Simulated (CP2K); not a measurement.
**PBE/DZVP-MOLOPT-SR-GTH (core potential) run of CH4F2Si (SMILES C[SiH](F)F)**

What is the vertical singlet–triplet gap of CH4F2Si at PBE/DZVP-MOLOPT-SR-GTH (core potential)? 

Program for the calculation: CP2K 2026.2.

1 further run of the same task is left out (set aside as unsound or not needed).

**1. The system as given**

CH4F2Si: 8 atoms, total charge 0, spin state singlet. SMILES: `C[SiH](F)F`. The shape is that of a PBE0-D4/def2-TZVP optimisation.

Bond lengths: C1–Si2 1.840 Å, Si2–F3 1.591 Å, Si2–F4 1.591 Å, C1–H5 1.092 Å, C1–H6 1.093 Å, C1–H7 1.093 Å, Si2–H8 1.477 Å. Some angles: C1–Si2–F3 109.8°, C1–Si2–F4 109.8°, F3–Si2–F4 106.8°, C1–Si2–H8 114.8°, F3–Si2–H8 107.6°, F4–Si2–H8 107.6°, Si2–C1–H5 110.7°, Si2–C1–H6 110.6°, Si2–C1–H7 110.6°, H5–C1–H6 108.3°.

**2. The energy at PBE/DZVP-MOLOPT-SR-GTH (core potential)**

Input file molecule.xyz:

```xyz
8

C     -0.387100     0.881700    -0.174700
Si     0.329300    -0.775200     0.180600
F      1.916300    -0.678300     0.226700
F     -0.035400    -1.783900    -0.994000
H     -0.013400     1.269000    -1.125400
H     -0.122700     1.591000     0.613300
H     -1.476800     0.824400    -0.231400
H     -0.118100    -1.385700     1.449000
```

Input file gas.inp:

```
&FORCE_EVAL
   METHOD QS
   &DFT
      BASIS_SET_FILE_NAME BASIS_MOLOPT
      POTENTIAL_FILE_NAME GTH_POTENTIALS
      ! Quickstep
      &QS
         METHOD GPW
         EPS_DEFAULT 1.0E-10
      &END
      ! real-space grids
      &MGRID
         CUTOFF 400
         REL_CUTOFF 50
         NGRIDS 4
      &END
      &POISSON
         PERIODIC NONE
         POISSON_SOLVER MULTIPOLE
      &END
      &SCF
         SCF_GUESS ATOMIC
         EPS_SCF 1.0E-06
         MAX_SCF 80
         ADDED_MOS 10
         &DIAGONALIZATION
            ALGORITHM STANDARD
         &END
         &MIXING
            METHOD PULAY_MIXING
            ALPHA 0.4
            NBUFFER 8
         &END
      &END
      &XC
         &XC_FUNCTIONAL PBE
         &END
      &END
      &PRINT
         &MOMENTS
            PERIODIC F
            REFERENCE COM
            MAX_MOMENT 1
         &END
         &MO ON
            ENERGIES T
            OCCUPATION_NUMBERS T
            NDIGITS 6
            &EACH
               QS_SCF 0
            &END
            ADD_LAST NUMERIC
         &END
         &HIRSHFELD OFF
         &END
      &END
   &END
   ! atoms, cell and kinds
   &SUBSYS
      &CELL
         ABC 10.4 10.4 9.6
         PERIODIC NONE
      &END
      &TOPOLOGY
         COORD_FILE_NAME molecule.xyz
         COORD_FILE_FORMAT XYZ
         &CENTER_COORDINATES
         &END
      &END
      &KIND C
         BASIS_SET DZVP-MOLOPT-SR-GTH-q4
         POTENTIAL GTH-PBE-q4
      &END
      &KIND Si
         BASIS_SET DZVP-MOLOPT-SR-GTH-q4
         POTENTIAL GTH-PBE-q4
      &END
      &KIND F
         BASIS_SET DZVP-MOLOPT-SR-GTH-q7
         POTENTIAL GTH-PBE-q7
      &END
      &KIND H
         BASIS_SET DZVP-MOLOPT-SR-GTH-q1
         POTENTIAL GTH-PBE-q1
      &END
   &END
&END

&GLOBAL
   PROJECT_NAME gas
   RUN_TYPE ENERGY
   PRINT_LEVEL MEDIUM
&END
```

Started as:

```sh
OMP_NUM_THREADS=1 cp2k.psmp -i gas.inp > gas.out 2>&1
```

The program printed:

```text
CP2K| version string:                                       CP2K version 2026.2
[...]
 GLOBAL| Method name                                                        CP2K
[...]
 GLOBAL| Run type                                                         ENERGY
[...]
 DFT| Spin restricted Kohn-Sham (RKS) calculation                            RKS
 DFT| Multiplicity                                                             1
[...]
 DFT| Charge                                                                   0
[...]
 FUNCTIONAL| PBE:
 QS| Method:                                                                 GPW
[...]
 QS| Density cutoff [a.u.]:                                                200.0
[...]
 QS| Relative density cutoff [a.u.]:                                        25.0
[...]
                             - Atoms:                                          8
[...]
                             - Spherical basis functions:                     72
[...]
 Number of electrons:                                                         26
[...]
     1 NoMix/Diag. 0.40E+00    1.2     1.25759410       -59.9213942183 -5.99E+01
[...]
    15 Pulay/Diag. 0.40E+00    1.4     0.00000081       -60.6033816239 -4.69E-06
  *** SCF run converged in    15 steps ***
[...]
  Overlap energy of the core charge distribution:               0.00000090350476
  Self energy of the core charge distribution:               -157.85976163510949
  Core Hamiltonian energy:                                     44.92094097500525
  Hartree energy:                                              66.15177634153541
  Exchange-correlation energy:                                -13.81633820886699
  Total energy:                                               -60.60338162393105
[...]
                     Mulliken Population Analysis
 #  Atom  Element  Kind  Atomic population                           Net charge
       1     C        1          4.392102                             -0.392102
       2     Si       2          3.300252                              0.699748
       3     F        3          7.314842                             -0.314842
       4     F        3          7.315003                             -0.315003
       5     H        4          0.906543                              0.093457
       6     H        4          0.910158                              0.089842
       7     H        4          0.910170                              0.089830
       8     H        4          0.950931                              0.049069
 # Total charge                             26.000000                  0.000000
[...]
  Dipole moment [Debye]
    X= -0.1320251E+01 Y=  0.1547083E+01 Z=  0.7157185E+00  Total=      2.1561031
 ENERGY| Total FORCE_EVAL ( QS ) energy [hartree]            -60.603381623931050
[...]
```

Run time: 21 s. Hardware: 1 thread of Arm Neoverse V1, shared host; peak memory 1.3 GiB.

**3. The triplet**

molecule.xyz is that of step 2.

Input file calc.inp:

```
&FORCE_EVAL
   METHOD QS
   &DFT
      BASIS_SET_FILE_NAME BASIS_MOLOPT
      POTENTIAL_FILE_NAME GTH_POTENTIALS
      MULTIPLICITY 3
      UNRESTRICTED_KOHN_SHAM T
      &QS
         METHOD GPW
         EPS_DEFAULT 1.0E-10
      &END QS
      &MGRID
         CUTOFF 400
         REL_CUTOFF 50
         NGRIDS 4
      &END MGRID
      &POISSON
         PERIODIC NONE
         POISSON_SOLVER MULTIPOLE
      &END POISSON
      &SCF
         SCF_GUESS ATOMIC
         EPS_SCF 1.0E-05
         MAX_SCF 40
         &OT
            MINIMIZER DIIS
            PRECONDITIONER FULL_ALL
         &END OT
         &OUTER_SCF
            EPS_SCF 1.0E-05
            MAX_SCF 2
         &END OUTER_SCF
      &END SCF
      &XC
         &XC_FUNCTIONAL PBE
         &END XC_FUNCTIONAL
      &END XC
      &PRINT
         &MOMENTS
            PERIODIC F
            REFERENCE COM
            MAX_MOMENT 1
         &END MOMENTS
         &MO_CUBES
            NLUMO 2
            NHOMO -1
            WRITE_CUBE F
         &END MO_CUBES
         &HIRSHFELD OFF
         &END HIRSHFELD
      &END PRINT
   &END DFT
   &SUBSYS
      &CELL
         ABC 10.4 10.4 9.6
         PERIODIC NONE
      &END CELL
      &TOPOLOGY
         COORD_FILE_NAME molecule.xyz
         COORD_FILE_FORMAT XYZ
         &CENTER_COORDINATES
         &END CENTER_COORDINATES
      &END TOPOLOGY
      &KIND C
         BASIS_SET DZVP-MOLOPT-SR-GTH-q4
         POTENTIAL GTH-PBE-q4
      &END KIND
      &KIND Si
         BASIS_SET DZVP-MOLOPT-SR-GTH-q4
         POTENTIAL GTH-PBE-q4
      &END KIND
      &KIND F
         BASIS_SET DZVP-MOLOPT-SR-GTH-q7
         POTENTIAL GTH-PBE-q7
      &END KIND
      &KIND H
         BASIS_SET DZVP-MOLOPT-SR-GTH-q1
         POTENTIAL GTH-PBE-q1
      &END KIND
   &END SUBSYS
&END FORCE_EVAL
&GLOBAL
   PROJECT_NAME calc
   RUN_TYPE ENERGY
   PRINT_LEVEL MEDIUM
&END GLOBAL
```

Started as:

```sh
OMP_NUM_THREADS=1 cp2k.psmp -i calc.inp > calc.out 2>&1
```

The program printed:

```text
CP2K| version string:                                       CP2K version 2026.2
[...]
 GLOBAL| Method name                                                        CP2K
[...]
 GLOBAL| Run type                                                         ENERGY
[...]
 DFT| Spin unrestricted (spin-polarized) Kohn-Sham calculation               UKS
 DFT| Multiplicity                                                             3
[...]
 DFT| Charge                                                                   0
[...]
 FUNCTIONAL| PBE:
 QS| Method:                                                                 GPW
[...]
 QS| Density cutoff [a.u.]:                                                200.0
[...]
 QS| Relative density cutoff [a.u.]:                                        25.0
[...]
                             - Atoms:                                          8
[...]
                             - Spherical basis functions:                     72
[...]
 Number of electrons:                                                         14
[...]
     1 OT DIIS     0.15E+00    2.0     0.10294965       -58.0421105346 -5.80E+01
[...]
     8 OT DIIS     0.15E+00    2.2     0.00000371       -60.3169550672 -7.09E-08
  *** SCF run converged in     8 steps ***
[...]
  Overlap energy of the core charge distribution:               0.00000090350476
  Self energy of the core charge distribution:               -157.85976163510949
  Core Hamiltonian energy:                                     44.92520822026799
  Hartree energy:                                              66.34739091846099
  Exchange-correlation energy:                                -13.72979347429834
  Total energy:                                               -60.31695506717409
[...]
                     Mulliken Population Analysis
 #  Atom  Element  Kind  Atomic population (alpha,beta) Net charge  Spin moment
       1     C        1         2.295102     1.980746    -0.275848     0.314357
       2     Si       2         2.474496     1.311409     0.214095     1.163088
       3     F        3         3.617668     3.565070    -0.182738     0.052598
       4     F        3         3.616961     3.565901    -0.182862     0.051059
       5     H        4         0.450337     0.438760     0.110903     0.011576
       6     H        4         0.458982     0.436183     0.104835     0.022799
       7     H        4         0.458791     0.436268     0.104941     0.022524
       8     H        4         0.627662     0.265663     0.106675     0.361999
 # Total charge and spin       14.000000    12.000000     0.000000     2.000000
[...]
  Dipole moment [Debye]
    X= -0.1194824E+01 Y=  0.2149619E+01 Z= -0.3379323E-01  Total=      2.4595945
[...]
 HOMO - LUMO gap [eV] :    1.526345
 ENERGY| Total FORCE_EVAL ( QS ) energy [hartree]            -60.316955067174092
[...]
```

Run time: 1.8 min. Hardware: 1 thread of Arm Neoverse V1, shared host; peak memory 0.99 GiB.

**4. Results**

Level: PBE/DZVP-MOLOPT-SR-GTH (core potential).

```
                                        quantity         value
                           singlet: total energy  -60.60338 Eh
                          singlet: dipole moment        2.16 D
                            singlet: HOMO energy      -7.92 eV
                            singlet: LUMO energy       0.22 eV
                          singlet: HOMO–LUMO gap       8.13 eV
                           triplet: total energy  -60.31696 Eh
                          triplet: dipole moment        2.46 D
     triplet: HOMO energy (highest over α and β)      -0.56 eV
                                   triplet: ⟨S²⟩         2.002
vertical energy of the triplet above the singlet      7.794 eV
```

What this shows: At this shape the triplet lies 7.79 eV (180 kcal/mol) above the singlet.
